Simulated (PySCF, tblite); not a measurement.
# C5H10P2: geometry, infrared bands and NMR shifts

Aim: predict the infrared bands and NMR shifts of C5H10P2 (`CC#CP(C)CP`).

Computed with tblite 0.8.0 and PySCF 2.14.0, with density-fitted response routines of our own, on a single molecule in the gas phase. Atoms are numbered from 0 throughout.

### Step 1. The starting structure

17 atoms, charge 0, multiplicity 1; geometry from: force field or distance geometry start.

Bonds of the start (Å): C0–C1 1.46, C1–C2 1.21, C2–P3 1.83, P3–C4 1.82, P3–C5 1.86, C5–P6 1.86, C0–H7 1.09, C0–H8 1.10, C0–H9 1.10, C4–H10 1.10, C4–H11 1.09, C4–H12 1.09, C5–H13 1.09, C5–H14 1.10, P6–H15 1.42, P6–H16 1.42.

### Step 2. Relaxing the molecule with GFN2-xTB

What the job is given:

```
{"job": {"kind": "relax", "xc": "GFN2-xTB", "basis": "xTB"}, "charge": 0, "multiplicity": 1}
C     -3.120900    -0.652200     0.876000
C     -1.837100    -0.114500     0.449700
C     -0.758400     0.315400     0.124100
P      0.859400     0.996300    -0.396800
C      0.759900     0.664300    -2.186100
C      1.954900    -0.425300     0.099200
P      2.316200    -0.547000     1.919100
H     -3.577800    -1.235900     0.080500
H     -3.812700     0.158700     1.133500
H     -3.026500    -1.294000     1.759600
H      0.015200     1.319300    -2.660100
H      1.723500     0.861700    -2.665000
H      0.479500    -0.369300    -2.398700
H      1.535100    -1.374800    -0.238000
H      2.917500    -0.292900    -0.407000
H      0.968700    -0.469200     2.369600
H      2.596800     0.824500     2.130500
```

The run is started by

```console
> OMP_NUM_THREADS=1 python probes_run.py task.json out
```

This one command runs all jobs of the session in turn.

Output:

```text
step      E/eV     max force
  0    -564.74242    1.555
  1    -564.78457    1.537
  2    -564.79909    1.613
  3    -564.82010    0.297
  4    -564.82925    0.336
  5    -564.84180    0.499
  6    -564.84805    0.320
  7    -564.85179    0.100
  8    -564.85344    0.118
  9    -564.85483    0.102
 10    -564.85599    0.086
 11    -564.85686    0.060
 12    -564.85736    0.052
 13    -564.85765    0.044
 14    -564.85792    0.035
 15    -564.85825    0.051
 16    -564.85863    0.062
 17    -564.85899    0.051
 18    -564.85930    0.042
 19    -564.85964    0.042
 20    -564.86001    0.054
 21    -564.86033    0.043
 22    -564.86050    0.026
 23    -564.86058    0.021
 24    -564.86066    0.025
 25    -564.86076    0.029
 26    -564.86092    0.038
 27    -564.86110    0.036
 28    -564.86128    0.027
 29    -564.86143    0.030
 30    -564.86157    0.033
 31    -564.86173    0.037
 32    -564.86187    0.028
 33    -564.86197    0.023
 34    -564.86205    0.025
 35    -564.86214    0.036
 36    -564.86225    0.042
 37    -564.86235    0.032
 38    -564.86241    0.017
 39    -564.86244    0.014
 40    -564.86247    0.019
 41    -564.86252    0.020
 42    -564.86256    0.021
 43    -564.86262    0.021
 44    -564.86267    0.022
 45    -564.86273    0.031
 46    -564.86280    0.033
 47    -564.86287    0.024
 48    -564.86292    0.020
 49    -564.86295    0.019
 50    -564.86298    0.019
 51    -564.86303    0.022
 52    -564.86308    0.020
 53    -564.86312    0.016
 54    -564.86315    0.014
 55    -564.86318    0.016
 56    -564.86321    0.020
 57    -564.86325    0.022
 58    -564.86329    0.018
 59    -564.86333    0.018
 60    -564.86336    0.016
 61    -564.86341    0.020
 62    -564.86346    0.022
 63    -564.86351    0.015
 64    -564.86353    0.014
 65    -564.86354    0.013
 66    -564.86356    0.012
 67    -564.86359    0.017
 68    -564.86363    0.016
 69    -564.86366    0.013
 70    -564.86368    0.012
 71    -564.86371    0.014
 72    -564.86374    0.016
 73    -564.86377    0.012
 74    -564.86379    0.011
 75    -564.86380    0.010
 76    -564.86381    0.010
 77    -564.86384    0.014
 78    -564.86387    0.015
 79    -564.86391    0.014
 80    -564.86393    0.017
 81    -564.86396    0.017
 82    -564.86401    0.019
 83    -564.86408    0.022
 84    -564.86414    0.016
 85    -564.86417    0.011
 86    -564.86419    0.012
 87    -564.86421    0.012
 88    -564.86424    0.011
 89    -564.86425    0.006
```

Along the way: (not every step is listed)

| step | energy from step 0 (eV) | largest force (eV/Å) |
| --- | --- | --- |
| 0 | 0.0000 | 1.5548 |
| 1 | -0.0421 | 1.5374 |
| 2 | -0.0567 | 1.6127 |
| 3 | -0.0777 | 0.2974 |
| 4 | -0.0868 | 0.3358 |
| 5 | -0.0994 | 0.4991 |
| 6 | -0.1056 | 0.3203 |
| 7 | -0.1094 | 0.1003 |
| 8 | -0.1110 | 0.1175 |
| 15 | -0.1158 | 0.0514 |
| 22 | -0.1181 | 0.0263 |
| 29 | -0.1190 | 0.0301 |
| 36 | -0.1198 | 0.0416 |
| 43 | -0.1202 | 0.0212 |
| 50 | -0.1206 | 0.0188 |
| 57 | -0.1208 | 0.0218 |
| 64 | -0.1211 | 0.0139 |
| 71 | -0.1213 | 0.0145 |
| 78 | -0.1214 | 0.0147 |
| 84 | -0.1217 | 0.0162 |
| 85 | -0.1217 | 0.0114 |
| 86 | -0.1218 | 0.0117 |
| 87 | -0.1218 | 0.0122 |
| 88 | -0.1218 | 0.0108 |
| 89 | -0.1218 | 0.0062 |

Close pairs (by a distance rule), those that changed most:

| bond | before (Å) | after (Å) | change (Å) |
| --- | --- | --- | --- |
| C2–P3 | 1.831 | 1.765 | -0.066 |
| P3–C4 | 1.823 | 1.856 | +0.033 |
| P6–H15 | 1.423 | 1.396 | -0.027 |
| P6–H16 | 1.416 | 1.395 | -0.021 |
| C4–H10 | 1.099 | 1.089 | -0.011 |
| C0–C1 | 1.456 | 1.445 | -0.010 |
| P3–C5 | 1.862 | 1.871 | +0.009 |
| C0–H8 | 1.097 | 1.090 | -0.007 |

The next job starts from the end point, and lists it.

### Step 3. Vibrational analysis with GFN2-xTB

What the job is given:

```
{"job": {"kind": "ir", "xc": "GFN2-xTB", "basis": "xTB"}, "charge": 0, "multiplicity": 1}
C     -3.035603    -0.632043     0.919319
C     -1.766071    -0.106372     0.471532
C     -0.699679     0.282608     0.066051
P      0.839356     1.015447    -0.391961
C      0.759310     0.653944    -2.210458
C      1.933820    -0.425149     0.086823
P      2.161536    -0.586406     1.923038
H     -3.502575    -1.216970     0.126867
H     -3.700476     0.186642     1.194287
H     -2.885310    -1.272091     1.788783
H     -0.003189     1.288103    -2.659569
H      1.720434     0.892262    -2.664328
H      0.514685    -0.391293    -2.395866
H      1.535414    -1.368904    -0.301026
H      2.925258    -0.271493    -0.354054
H      0.809211    -0.454547     2.241530
H      2.386882     0.771245     2.149119
```

Output:

```text
mode    cm-1     km/mol
  1     -35.9      0.02
  2      48.2      0.27
  3      86.7      0.55
  4     104.6      0.80
  5     148.5      1.70
  6     167.0      6.14
  7     178.9      5.38
  8     234.8      3.32
  9     268.0      1.59
 10     276.1      0.26
 11     340.1      1.31
 12     343.1      1.09
 13     551.0      6.34
 14     638.1     11.43
 15     656.5      6.10
 16     719.9     39.04
 17     747.9     64.83
 18     849.2      3.19
 19     866.8      9.67
 20     883.5     37.06
 21     901.1     30.80
 22    1016.7      7.55
 23    1019.0      6.60
 24    1071.9      0.95
 25    1100.2      1.85
 26    1140.1      9.02
 27    1153.2      4.13
 28    1316.4      0.20
 29    1385.7      2.02
 30    1399.5      0.47
 31    1442.1      2.13
 32    1450.6      5.84
 33    1451.7      5.72
 34    1454.4      3.07
 35    2260.9     94.47
 36    2317.7     95.19
 37    2322.7    157.75
 38    2910.8      8.30
 39    2922.7      6.30
 40    2992.0      7.46
 41    2999.7     19.74
 42    3000.9     18.66
 43    3005.4     18.52
 44    3008.5     27.25
 45    3014.7     11.47
```

Which atoms move in the most intense modes:

| cm⁻¹ | km/mol | atoms |
| --- | --- | --- |
| 720 | 39.0 | C4 51 %, P3 34 % |
| 748 | 64.8 | C5 59 %, P6 19 % |
| 884 | 37.1 | H15 30 %, H10 18 %, H11 16 %, C5 10 % |
| 901 | 30.8 | H12 23 %, H16 23 %, C5 11 % |
| 2261 | 94.5 | H15 52 %, H16 45 % |
| 2318 | 95.2 | C1 53 %, C2 45 % |
| 2323 | 157.8 | H16 52 %, H15 44 % |
| 3008 | 27.2 | H8 39 %, H9 34 %, H7 25 % |

### Step 4. Shielding tensors: PBE0/pcSseg-1

The job, as its differences from that of step 3:

```diff
@@ -1,2 +1,2 @@
-{"job": {"kind": "ir", "xc": "GFN2-xTB", "basis": "xTB"}, "charge": 0, "multiplicity": 1}
+{"job": {"kind": "nmr", "xc": "PBE0", "basis": "pcSseg-1"}, "charge": 0, "multiplicity": 1}
 C     -3.035603    -0.632043     0.919319
```

With the program's defaults for keys left out, this is: GIAO PBE0/pcSseg-1 NMR shielding, non-relativistic, gas phase.

Output:

```text
coarse grid: 14880 points
cycle   1  E = -878.5378544379  dE =  6.312e-01  |g| = 4.441e-01  |ddm| = 4.099e+00
cycle   2  E = -878.5281128150  dE =  9.742e-03  |g| = 4.785e-01  |ddm| = 1.094e+00
cycle   3  E = -878.5854365128  dE = -5.732e-02  |g| = 1.192e-01  |ddm| = 6.159e-01
cycle   4  E = -878.5883851584  dE = -2.949e-03  |g| = 5.139e-02  |ddm| = 1.391e-01
cycle   5  E = -878.5890340205  dE = -6.489e-04  |g| = 1.011e-02  |ddm| = 5.698e-02
cycle   6  E = -878.5890598473  dE = -2.583e-05  |g| = 3.121e-03  |ddm| = 1.672e-02
cycle   7  E = -878.5890621669  dE = -2.320e-06  |g| = 9.859e-04  |ddm| = 4.858e-03
final grid: 133616 points
cycle   8  E = -878.6329024791  dE = -3.260e-05  |g| = 7.928e-03  |ddm| = 4.775e-02
cycle   9  E = -878.6328972027  dE =  5.276e-06  |g| = 9.164e-03  |ddm| = 1.742e-02
cycle  10  E = -878.6329186080  dE = -2.141e-05  |g| = 8.870e-04  |ddm| = 1.005e-02
cycle  11  E = -878.6329187957  dE = -1.877e-07  |g| = 3.343e-04  |ddm| = 1.298e-03
cycle  12  E = -878.6329188171  dE = -2.135e-08  |g| = 1.582e-04  |ddm| = 4.104e-04
cycle  13  E = -878.6329188235  dE = -6.391e-09  |g| = 3.240e-05  |ddm| = 1.758e-04
cycle  14  E = -878.6329188237  dE = -2.790e-10  |g| = 8.641e-06  |ddm| = 5.626e-05
converged SCF energy = -878.6329188237

GIAO shielding tensors (ppm)
atom      isotropic    diamagn.    paramagn.     s11        s22        s33       span
  0 C      180.840     253.960     -73.120    172.511    173.013    196.996     24.486
  1 C       76.215     272.706    -196.491    -16.683      0.652    244.675    261.358
  2 C       99.573     272.882    -173.309      5.328     16.678    276.715    271.387
  3 P      385.618     967.432    -581.813    345.196    389.295    422.364     77.168
  4 C      165.857     253.236     -87.380    152.245    159.706    185.618     33.373
  5 C      165.556     256.802     -91.246    152.939    161.962    181.766     28.827
  6 P      497.011     965.725    -468.715    427.189    473.556    590.288    163.099
  7 H       29.577      29.649      -0.072     24.277     27.910     36.543     12.267
  8 H       29.543      27.617       1.925     24.335     27.693     36.601     12.266
  9 H       29.562      29.988      -0.426     24.252     28.429     36.004     11.751
 10 H       30.301      30.369      -0.067     25.877     27.603     37.424     11.548
 11 H       30.633      30.197       0.437     26.426     27.834     37.641     11.215
 12 H       30.223      32.030      -1.807     26.443     28.946     35.279      8.835
 13 H       30.367      33.294      -2.927     26.153     29.479     35.468      9.315
 14 H       30.576      31.541      -0.965     24.789     29.585     37.355     12.566
 15 H       28.553      31.056      -2.504     22.839     29.216     33.603     10.764
 16 H       29.099      30.206      -1.107     24.634     27.444     35.219     10.585
```

Wall time 26 s (1 thread of Arm Neoverse V1, shared host); peak memory 0.88 GiB.

The references, computed at this level on geometries of the same kind, shield at (ppm): ¹H TMS 31.72, ¹³C TMS 186.9, ³¹P H3PO4 318.4. Their shielding less the atom's gives the shift. The references are single molecules in the gas phase. Atoms listed in one row are averaged.

| atoms | environment | σ (ppm) | δ (ppm) | δ scaled to CDCl3 |
| --- | --- | --- | --- | --- |
| C1 | alkyne carbon | 76.2 | 110.7 | 106.1 |
| C2 | alkyne carbon | 99.6 | 87.4 | 83.3 |
| C5 | sp3 CH2 bonded to 2 P | 165.6 | 21.4 | 18.9 |
| C4 | methyl carbon bonded to P | 165.9 | 21.1 | 18.6 |
| C0 | propargylic methyl carbon | 180.8 | 6.1 | 4.0 |
| H15, H16 | hydrogen on a phosphorus bonded to C | 28.83 | 2.89 | – |
| H7, H8, H9 | hydrogen on a propargylic methyl carbon | 29.56 | 2.16 | 2.14 |
| H10, H11, H12 | hydrogen on a methyl carbon bonded to P | 30.39 | 1.33 | 1.36 |
| H13, H14 | hydrogen on an sp3 CH2 bonded to 2 P | 30.47 | 1.25 | 1.28 |
| P3 | phosphorus bonded to 3 C | 385.6 | -67.2 | – |
| P6 | phosphorus bonded to C, 2 H | 497.0 | -178.6 | – |

The scaled column applies a straight-line fit of computed shieldings to shifts measured in CDCl3 (root-mean-square error 0.16 ppm for H, 1.9 ppm for C).

The run also stored atomic charges by several schemes (e):

| atoms | Mulliken | IAO | Hirshfeld | ESP fit |
| --- | --- | --- | --- | --- |
| C0 | -0.17 | -0.44 | -0.09 | -0.51 |
| C1 | -0.34 | -0.02 | -0.03 | 0.08 |
| C2 | -0.22 | -0.33 | -0.14 | -0.11 |
| P3 | 0.40 | 0.56 | 0.18 | -0.18 |
| C4 | -0.46 | -0.61 | -0.17 | -0.17 |
| C5 | -0.64 | -0.62 | -0.16 | -0.06 |
| P6 | 0.10 | 0.19 | 0.06 | -0.38 |

Mayer bond orders: C0–C1 1.20, C1–C2 2.73, C2–P3 0.85, P3–C4 0.98, P3–C5 0.95, C5–P6 0.97.

### Step 5. What came out

| quantity | value |
| --- | --- |
| strongest single infrared mode (GFN2-xTB) | 2323 cm⁻¹, 158 km/mol |
| zero-point energy (GFN2-xTB) | 80.3 kcal/mol |
| ¹³C shifts against TMS (PBE0/pcSseg-1) | 110.7, 87.4, 21.4, 21.1, 6.1 ppm |
| ¹H shifts against TMS (PBE0/pcSseg-1, means over atoms taken as alike) | 2.89, 2.16, 1.33, 1.25 ppm |
| ³¹P shifts against H3PO4 (PBE0/pcSseg-1) | -67.2, -178.6 ppm |

**Reading.** Relaxing lowered the energy by 0.122 eV in 89 steps; the bonded pair that moved most is C2–P3, from 1.831 to 1.765 Å. The lowest mode is imaginary (36i cm⁻¹), so the xTB geometry is not a minimum. The strongest single mode, at 2323 cm⁻¹, moves mainly H16 and H15. GFN2-xTB is a fitted tight-binding method: band positions and strengths are rough. Its intensities can rank the bands wrongly.
